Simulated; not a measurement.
# Al48CN47 defect cell: magnetic states, part 3 of 4


DFT PBE, scalar-relativistic, plane waves, PAW. Earlier steps stand in the parts before.

### 4 Neutral, relaxed from a start with the hole on one atom (ba)

It takes the final geometry of step 2: 1 atom is moved; starting moments are set anew.

Input file input.yaml:

```yaml
crystal:
  lattice:
    - [9.339, 0.0, 0.0]
    - [0.0, 10.78374833, 0.0]
    - [0.0, 0.0, 9.962]
  atoms:
    - { symbol: C, position: [0.0, 0.0001663297, 0.1935230417], spin: 1.0 }
    - { symbol: Al, position: [0.0, 0.1778290261, 0.2541934019] }
    - { symbol: Al, position: [0.1668138705, 0.9165004598, 0.2504991789] }
    - { symbol: Al, position: [0.8331861295, 0.9165004598, 0.2504991789] }
    - { symbol: Al, position: [0.0, 3.64296e-05, 0.0016865228] }
    - { symbol: "N", position: [0.0, 0.1702178087, 0.4436941591] }
    - { symbol: "N", position: [0.0, 0.1679110684, 0.9368749605] }
    - { symbol: "N", position: [0.1697890178, 0.9149171811, 0.4437171429] }
    - { symbol: "N", position: [0.1676768708, 0.9160905761, 0.9368316929] }
    - { symbol: "N", position: [0.8302109822, 0.9149171811, 0.4437171429] }
    - { symbol: "N", position: [0.8323231292, 0.9160905761, 0.9368316929] }
    - { symbol: Al, position: [0.0, 7.5146e-05, 0.4924122836] }
    - { symbol: "N", position: [0.3357927297, -0.0007862127, 0.1909002336] }
    - { symbol: "N", position: [0.6642072703, -0.0007862127, 0.1909002336] }
    - { symbol: "N", position: [0.1677739701, 0.2532364195, 0.1910698881] }
    - { symbol: "N", position: [0.1691518008, 0.7476743362, 0.1910286297] }
    - { symbol: "N", position: [0.8322260299, 0.2532364195, 0.1910698881] }
    - { symbol: "N", position: [0.8308481992, 0.7476743362, 0.1910286297] }
    - { symbol: Al, position: [0.0, 0.6685040261, 0.249332656] }
    - { symbol: Al, position: [0.331925899, 0.1657192164, 0.2491288007] }
    - { symbol: Al, position: [0.668074101, 0.1657192164, 0.2491288007] }
    - { symbol: Al, position: [0.3321964, -0.000740808, 0.0003596669] }
    - { symbol: Al, position: [0.6678036, -0.000740808, 0.0003596669] }
    - { symbol: Al, position: [0.1654508624, 0.2495141384, 0.0004311546] }
    - { symbol: Al, position: [0.1667634638, 0.7512594083, 0.0003457881] }
    - { symbol: Al, position: [0.8345491376, 0.2495141384, 0.0004311546] }
    - { symbol: Al, position: [0.8332365362, 0.7512594083, 0.0003457881] }
    - { symbol: "N", position: [0.0, 0.6668680242, 0.4408328369] }
    - { symbol: "N", position: [0.0, 0.6669307836, 0.9414117566] }
    - { symbol: "N", position: [0.3331824865, 0.1666312238, 0.4407313955] }
    - { symbol: "N", position: [0.3331784885, 0.1666445523, 0.9414723534] }
    - { symbol: "N", position: [0.6668175135, 0.1666312238, 0.4407313955] }
    - { symbol: "N", position: [0.6668215115, 0.1666445523, 0.9414723534] }
    - { symbol: Al, position: [0.3337567232, -0.0001355587, 0.5002241256] }
    - { symbol: Al, position: [0.6662432768, -0.0001355587, 0.5002241256] }
    - { symbol: Al, position: [0.166997021, 0.250739595, 0.5001055277] }
    - { symbol: Al, position: [0.1671629745, 0.749483726, 0.5002016359] }
    - { symbol: Al, position: [0.833002979, 0.250739595, 0.5001055277] }
    - { symbol: Al, position: [0.8328370255, 0.749483726, 0.5002016359] }
    - { symbol: Al, position: [0.0, 0.1662520164, 0.7472602981] }
    - { symbol: Al, position: [0.1661343866, 0.9169150326, 0.7473098704] }
    - { symbol: Al, position: [0.8338656134, 0.9169150326, 0.7473098704] }
    - { symbol: Al, position: [0.3340977069, 0.6660366212, 0.2503011732] }
    - { symbol: Al, position: [0.6659022931, 0.6660366212, 0.2503011732] }
    - { symbol: Al, position: [0.1669841468, 0.4178813658, 0.2501344007] }
    - { symbol: Al, position: [0.5, 0.9164677134, 0.2500806749] }
    - { symbol: Al, position: [0.8330158532, 0.4178813658, 0.2501344007] }
    - { symbol: "N", position: [0.0, 6.63698e-05, 0.686660231] }
    - { symbol: "N", position: [0.3341076733, 0.6659759964, 0.4414954435] }
    - { symbol: "N", position: [0.3335726401, 0.666414494, 0.9411562312] }
    - { symbol: "N", position: [0.6658923267, 0.6659759964, 0.4414954435] }
    - { symbol: "N", position: [0.6664273599, 0.666414494, 0.9411562312] }
    - { symbol: "N", position: [0.1670592384, 0.4177258511, 0.4413839098] }
    - { symbol: "N", position: [0.1666609463, 0.4170782567, 0.9412207111] }
    - { symbol: "N", position: [0.5, 0.9163694273, 0.4413364784] }
    - { symbol: "N", position: [0.5, 0.916541657, 0.9409876741] }
    - { symbol: "N", position: [0.8329407616, 0.4177258511, 0.4413839098] }
    - { symbol: "N", position: [0.8333390537, 0.4170782567, 0.9412207111] }
    - { symbol: "N", position: [0.0, 0.5009898207, 0.1914956581] }
    - { symbol: "N", position: [0.5, 0.2493030348, 0.1915660563] }
    - { symbol: "N", position: [0.5, 0.749530329, 0.1912970603] }
    - { symbol: Al, position: [0.0, 0.6666830166, 0.7506220107] }
    - { symbol: Al, position: [0.333276878, 0.1665953834, 0.750610918] }
    - { symbol: Al, position: [0.666723122, 0.1665953834, 0.750610918] }
    - { symbol: Al, position: [0.0, 0.5004635859, 0.0006657899] }
    - { symbol: Al, position: [0.5, 0.2493258374, 0.0009592987] }
    - { symbol: Al, position: [0.5, 0.7501722568, 0.0003688276] }
    - { symbol: "N", position: [0.334140314, 0.0005564468, 0.6908776932] }
    - { symbol: "N", position: [0.665859686, 0.0005564468, 0.6908776932] }
    - { symbol: "N", position: [0.1677564174, 0.2506342564, 0.6908385943] }
    - { symbol: "N", position: [0.1666989387, 0.7488519367, 0.6908748034] }
    - { symbol: "N", position: [0.8322435826, 0.2506342564, 0.6908385943] }
    - { symbol: "N", position: [0.8333010613, 0.7488519367, 0.6908748034] }
    - { symbol: Al, position: [0.0, 0.5004707579, 0.4999721017] }
    - { symbol: Al, position: [0.5, 0.2492740842, 0.4997308364] }
    - { symbol: Al, position: [0.5, 0.7501873508, 0.5003426837] }
    - { symbol: "N", position: [0.3344788398, 0.4997898151, 0.1913187646] }
    - { symbol: "N", position: [0.6655211602, 0.4997898151, 0.1913187646] }
    - { symbol: Al, position: [0.3333182801, 0.6667725555, 0.7505856569] }
    - { symbol: Al, position: [0.6666817199, 0.6667725555, 0.7505856569] }
    - { symbol: Al, position: [0.1666803611, 0.4166160354, 0.750535073] }
    - { symbol: Al, position: [0.5, 0.9169847836, 0.7505969613] }
    - { symbol: Al, position: [0.8333196389, 0.4166160354, 0.750535073] }
    - { symbol: Al, position: [0.5, 0.4155002636, 0.2502426405] }
    - { symbol: Al, position: [0.3333615045, 0.499954771, 0.0005438438] }
    - { symbol: Al, position: [0.6666384955, 0.499954771, 0.0005438438] }
    - { symbol: "N", position: [0.5, 0.4161495441, 0.441491275] }
    - { symbol: "N", position: [0.5, 0.4162448778, 0.9413776545] }
    - { symbol: Al, position: [0.3337354744, 0.4999199928, 0.5005475145] }
    - { symbol: Al, position: [0.6662645256, 0.4999199928, 0.5005475145] }
    - { symbol: "N", position: [0.0, 0.4998973645, 0.6911735835] }
    - { symbol: "N", position: [0.5, 0.2499531217, 0.6910934706] }
    - { symbol: "N", position: [0.5, 0.7500715262, 0.6913100946] }
    - { symbol: Al, position: [0.5, 0.4163142907, 0.7505469577] }
    - { symbol: "N", position: [0.3336397736, 0.4999455086, 0.691520284] }
    - { symbol: "N", position: [0.6663602264, 0.4999455086, 0.691520284] }
magnetization:
  spin_polarized: true
  initial_magnetization: 1
  spin_locking: { lock_magnetization: hard }
scf:
  occupations: { method: fixed }
output:
  forces: true
  stress: false
  eigenvalues: true
  efg: { quadrupole_moments_barn: { Al: 0.1466 } }
kpoints:
  mp_grid: { grid: [2, 2, 2], shift: [0, 0, 0] }
hamiltonian:
  xc: pbe
relax:
  f_tol: 0.02
  max_steps: 60
```

Command:

```
dft run input.yaml --threads 8 --pin off --max-ram 18432MiB --backend cpu --events-out ev --progress --plain --runs-dir out
```

Log:

```text
Warning: RAYON_NUM_THREADS=8 ignored (pool sized by the plan → 8); use --threads N
Engine: dft, x86_64-unknown-linux-gnu
Pseudopotentials: kind: paw
Pseudopotential: C, paw, valence charge 4, recommended cutoff 420 eV (normal), C.paw
Pseudopotential: Al, paw, valence charge 3, recommended cutoff 420 eV (normal), Al.paw
Pseudopotential: N, paw, valence charge 5, recommended cutoff 420 eV (normal), N.paw
Functional definition: PBE
  parameter kappa = 0.804
  parameter beta = 0.06672455060314922
  exchange = pbe_x(kappa = kappa, mu = beta*pi^2/3)
  correlation = pbe_c(beta = beta)
Crystal: 96 atoms, lattice volume = 1003.267 Å³
Basis set: ecut = 420 eV, 19599 PW (Γ), exchange–correlation on 128×150×144 points (8 copies of the dense FFT grid, shifted against one another)
Bands: 288, of which v1, the nominal top of the filled ones, is band 192 counted from 1 (191 counted from 0)
Symmetry: 2 space group operations
Space group: Pm (ITA 6), of the structure as read, at distance tolerance 1.0e-4 Å
Magnetic group: BNS 6.18 (UNI 25), of the structure as read, at distance tolerance 1.0e-4 Å
k-points: 8
Non-local potential: C, projectors of the file, l = 0: 2, l = 1: 2, l = 2: 1
Non-local potential: Al, projectors of the file, l = 0: 2, l = 1: 2, l = 2: 1
Non-local potential: N, projectors of the file, l = 0: 2, l = 1: 2, l = 2: 1
PAW form: soft (Blöchl's): semilocal exchange-correlation on the pseudo side does not see the compensation charge
PAW one-centre angular grid: C, 110 points (default); XC on 64 Gauss nodes
PAW one-centre angular grid: Al, 110 points (default); XC on 64 Gauss nodes
PAW one-centre angular grid: N, 110 points (default); XC on 64 Gauss nodes
Initial density: superposition of atomic densities (chi_scale 0.1, normalization cell, long waves kept (reshape's long-wave potential 0.27 eV rms))
Starting moments: Σ|m| = 1 μB on 1 of 96 sites
Initial wavefunctions: pseudopotential atomic-orbital guess
Functional: x = pbe(κ = 0.804, μ = 0.2195149727645171), c = pbe(β = 0.06672455060314922)
SCF iter   1: F=—  HF=-44295.878562 eV  |F-HF|=—  |Δ(HF+E_count)|=         —  Δρ=6.97e-2 (↑6.94e-2 ↓6.97e-2)  dr2=2.43e2  dr2_m=2.64e-1  M=1.000 μB ∫|m|=1.187 μB  β_m=0.30  ethr=3.10e-3  ⟨swp⟩=4.8  Hψ=15735  notcnv=0  defer=1455
preconditioner: auto → Resta (q_TF=auto, 2.324 Å⁻¹)  ε∞=3.6  [insulator: Δε(μ)=0.057 eV  Ē_g=14.193 eV  n_scr=218 (ndim 8)  ℏωp=22.9 eV  f_vac=0.000  ε∞_Penn≈3.6]
spin=Collinear: Resta preconditioning applied to the charge; magnetization (m = ρ↑ − ρ↓) channel mixes plain (no charge-response kernel on spin).
SCF iter   2: F=—  HF=-44240.763156 eV  |F-HF|=—  |Δ(HF+E_count)|=    5.51e1  Δρ=3.32e-2 (↑3.31e-2 ↓3.32e-2)  dr2=5.65e1  dr2_m=6.20e-2  M=1.000 μB ∫|m|=1.063 μB  β_m=0.43  ethr=3.10e-3  ⟨swp⟩=2.8  Hψ=8509  notcnv=0  defer=1477
SCF iter   3: F=—  HF=-44226.028253 eV  |F-HF|=—  |Δ(HF+E_count)|=    1.47e1  Δρ=1.39e-2 (↑1.39e-2 ↓1.39e-2)  dr2=4.44e0  dr2_m=1.09e-2  M=1.000 μB ∫|m|=1.049 μB  β_m=0.67  ethr=3.10e-3  ⟨swp⟩=3.1  Hψ=7023  notcnv=0  defer=1482
SCF iter   4: F=—  HF=-44225.792243 eV  |F-HF|=—  |Δ(HF+E_count)|=   2.36e-1  Δρ=4.97e-3 (↑4.03e-3 ↓4.97e-3)  dr2=8.07e-1  dr2_m=8.80e-3  M=1.000 μB ∫|m|=1.081 μB  β_m=0.58  ethr=1.16e-3  ⟨swp⟩=2.5  Hψ=6867  notcnv=0  defer=1468
SCF iter   5: F=—  HF=-44225.666469 eV  |F-HF|=—  |Δ(HF+E_count)|=   1.26e-1  Δρ=1.14e-3 (↑8.62e-4 ↓1.14e-3)  dr2=3.94e-2  dr2_m=9.20e-4  M=1.000 μB ∫|m|=1.073 μB  β_m=0.69  ethr=2.11e-4  ⟨swp⟩=2.8  Hψ=5954  notcnv=0  defer=1511
SCF iter   6: F=—  HF=-44225.679781 eV  |F-HF|=—  |Δ(HF+E_count)|=   1.33e-2  Δρ=1.32e-3 (↑4.22e-4 ↓1.32e-3)  dr2=2.37e-2  dr2_m=3.33e-3  M=1.000 μB ∫|m|=1.073 μB  β_m=0.65  ethr=1.03e-5  ⟨swp⟩=3.0  Hψ=5873  notcnv=0  defer=1512
SCF iter   7: F=—  HF=-44225.681318 eV  |F-HF|=—  |Δ(HF+E_count)|=   1.54e-3  Δρ=5.10e-4 (↑2.29e-4 ↓5.10e-4)  dr2=4.18e-3  dr2_m=4.14e-4  M=1.000 μB ∫|m|=1.073 μB  β_m=0.64  ethr=6.20e-6  ⟨swp⟩=2.3  Hψ=5912  notcnv=0  defer=1512
[... 381 lines left out ...]
    - { symbol: Al, position: [0.8334471916635381, 0.9168586179771584, 0.7487365372408532] }
    - { symbol: Al, position: [0.33469897442960417, 0.6653938310347859, 0.25042342997035116] }
    - { symbol: Al, position: [0.6653010255703959, 0.6653938310347859, 0.25042342997035116] }
    - { symbol: Al, position: [0.1674615120232926, 0.41867150510591333, 0.250050843650581] }
    - { symbol: Al, position: [0.5, 0.9162811865750371, 0.2505541278816326] }
    - { symbol: Al, position: [0.8325384879767075, 0.41867150510591333, 0.250050843650581] }
    - { symbol: N, position: [-3.023282104630404e-22, 0.0003591337112674998, 0.6896630214339837] }
    - { symbol: N, position: [0.3337531278709437, 0.6662563143353009, 0.44145073172903104] }
    - { symbol: N, position: [0.33354863119712336, 0.6668639488053787, 0.9408511335146454] }
    - { symbol: N, position: [0.6662468721290564, 0.6662563143353009, 0.44145073172903104] }
    - { symbol: N, position: [0.6664513688028768, 0.6668639488053787, 0.9408511335146454] }
    - { symbol: N, position: [0.16683064573118417, 0.41721624875532953, 0.4411480424014406] }
    - { symbol: N, position: [0.16670157916077916, 0.4174404311371277, 0.9405937052004136] }
    - { symbol: N, position: [0.5, 0.9164456525149156, 0.4416566143761158] }
    - { symbol: N, position: [0.5, 0.9166041628303121, 0.9406819273637237] }
    - { symbol: N, position: [0.8331693542688159, 0.41721624875532953, 0.4411480424014406] }
    - { symbol: N, position: [0.8332984208392209, 0.4174404311371277, 0.9405937052004136] }
    - { symbol: N, position: [-3.023282104630404e-22, 0.5007357950201408, 0.19117187371179314] }
    - { symbol: N, position: [0.5, 0.2494446514492332, 0.19117170867341599] }
    - { symbol: N, position: [0.5, 0.7497942127477306, 0.19129432755198691] }
    - { symbol: Al, position: [-3.023282104630404e-22, 0.6667159860972409, 0.7504736010664974] }
    - { symbol: Al, position: [0.3334193224322597, 0.16685781136913952, 0.7501629646490443] }
    - { symbol: Al, position: [0.6665806775677402, 0.16685781136913952, 0.7501629646490443] }
    - { symbol: Al, position: [-3.023282104630404e-22, 0.5003968849914535, 0.00024577671669937065] }
    - { symbol: Al, position: [0.5, 0.2500798159824499, 0.0004546535173986275] }
    - { symbol: Al, position: [0.5, 0.7501322709814215, 0.00027128175060406844] }
    - { symbol: N, position: [0.33349825685191836, 0.0002443675096982072, 0.6914026804881547] }
    - { symbol: N, position: [0.6665017431480819, 0.0002443675096982072, 0.6914026804881547] }
    - { symbol: N, position: [0.16694135754508327, 0.2503691868356932, 0.6906571827791613] }
    - { symbol: N, position: [0.16669309140052965, 0.749870014674856, 0.6914154221759081] }
    - { symbol: N, position: [0.8330586424549169, 0.2503691868356932, 0.6906571827791613] }
    - { symbol: N, position: [0.8333069085994705, 0.749870014674856, 0.6914154221759081] }
    - { symbol: Al, position: [-3.023282104630404e-22, 0.5002442781210362, 0.49997178242279566] }
    - { symbol: Al, position: [0.5, 0.24979162859646534, 0.4997267274402916] }
    - { symbol: Al, position: [0.5, 0.7499114048615897, 0.5004784776702147] }
    - { symbol: N, position: [0.33458383494524174, 0.49983211251499937, 0.19082317442155994] }
    - { symbol: N, position: [0.6654161650547583, 0.49983211251499937, 0.19082317442155994] }
    - { symbol: Al, position: [0.333588419292039, 0.6666902080568072, 0.750221765601451] }
    - { symbol: Al, position: [0.666411580707961, 0.6666902080568072, 0.750221765601451] }
    - { symbol: Al, position: [0.16667306621304828, 0.4171182193724148, 0.7498759319824301] }
    - { symbol: Al, position: [0.5, 0.916582073263769, 0.7502317081540101] }
    - { symbol: Al, position: [0.8333269337869519, 0.4171182193724148, 0.7498759319824301] }
    - { symbol: Al, position: [0.5, 0.41566568029222, 0.250000415371465] }
    - { symbol: Al, position: [0.3336139978390648, 0.50025035591409, -1.0423924132451298e-5] }
    - { symbol: Al, position: [0.6663860021609355, 0.50025035591409, -1.0423924132451298e-5] }
    - { symbol: N, position: [0.5, 0.4163373428772181, 0.44111601868817796] }
    - { symbol: N, position: [0.5, 0.4165854103005683, 0.9408829013011831] }
    - { symbol: Al, position: [0.33370950922518827, 0.4998618725261337, 0.5003585804080217] }
    - { symbol: Al, position: [0.6662904907748118, 0.4998618725261337, 0.5003585804080217] }
    - { symbol: N, position: [-3.023282104630404e-22, 0.500292138368204, 0.6909219905164394] }
    - { symbol: N, position: [0.5, 0.24994882064570184, 0.6908307913729108] }
    - { symbol: N, position: [0.5, 0.750100724671995, 0.6911952023815295] }
    - { symbol: Al, position: [0.5, 0.41658118799089777, 0.750077146871482] }
    - { symbol: N, position: [0.33351168116488616, 0.5000736346387439, 0.6911412975501775] }
    - { symbol: N, position: [0.6664883188351137, 0.5000736346387439, 0.6911412975501775] }
```

It took 5.1 min on 8 threads of Intel Xeon 6975P-C (Granite Rapids), shared host; peak memory 11 GiB.

The steps of the relaxation:

| step | E - E(step 1) (eV/cell) | largest force component (eV/Å) |
| --- | --- | --- |
| 1 | 0.0000 | 1.4141 |
| 2 | -0.2193 | 0.9701 |
| 3 | -0.2579 | 0.8080 |
| 4 | -0.3070 | 0.1645 |
| 5 | -0.3100 | 0.0570 |
| 6 | -0.3087 | 0.1878 |
| 7 | -0.3116 | 0.0224 |
| 8 | -0.3118 | 0.0186 |

Step 1 is the start. Step 6 was tried and not accepted.

(Continued in part 4 of 4.)
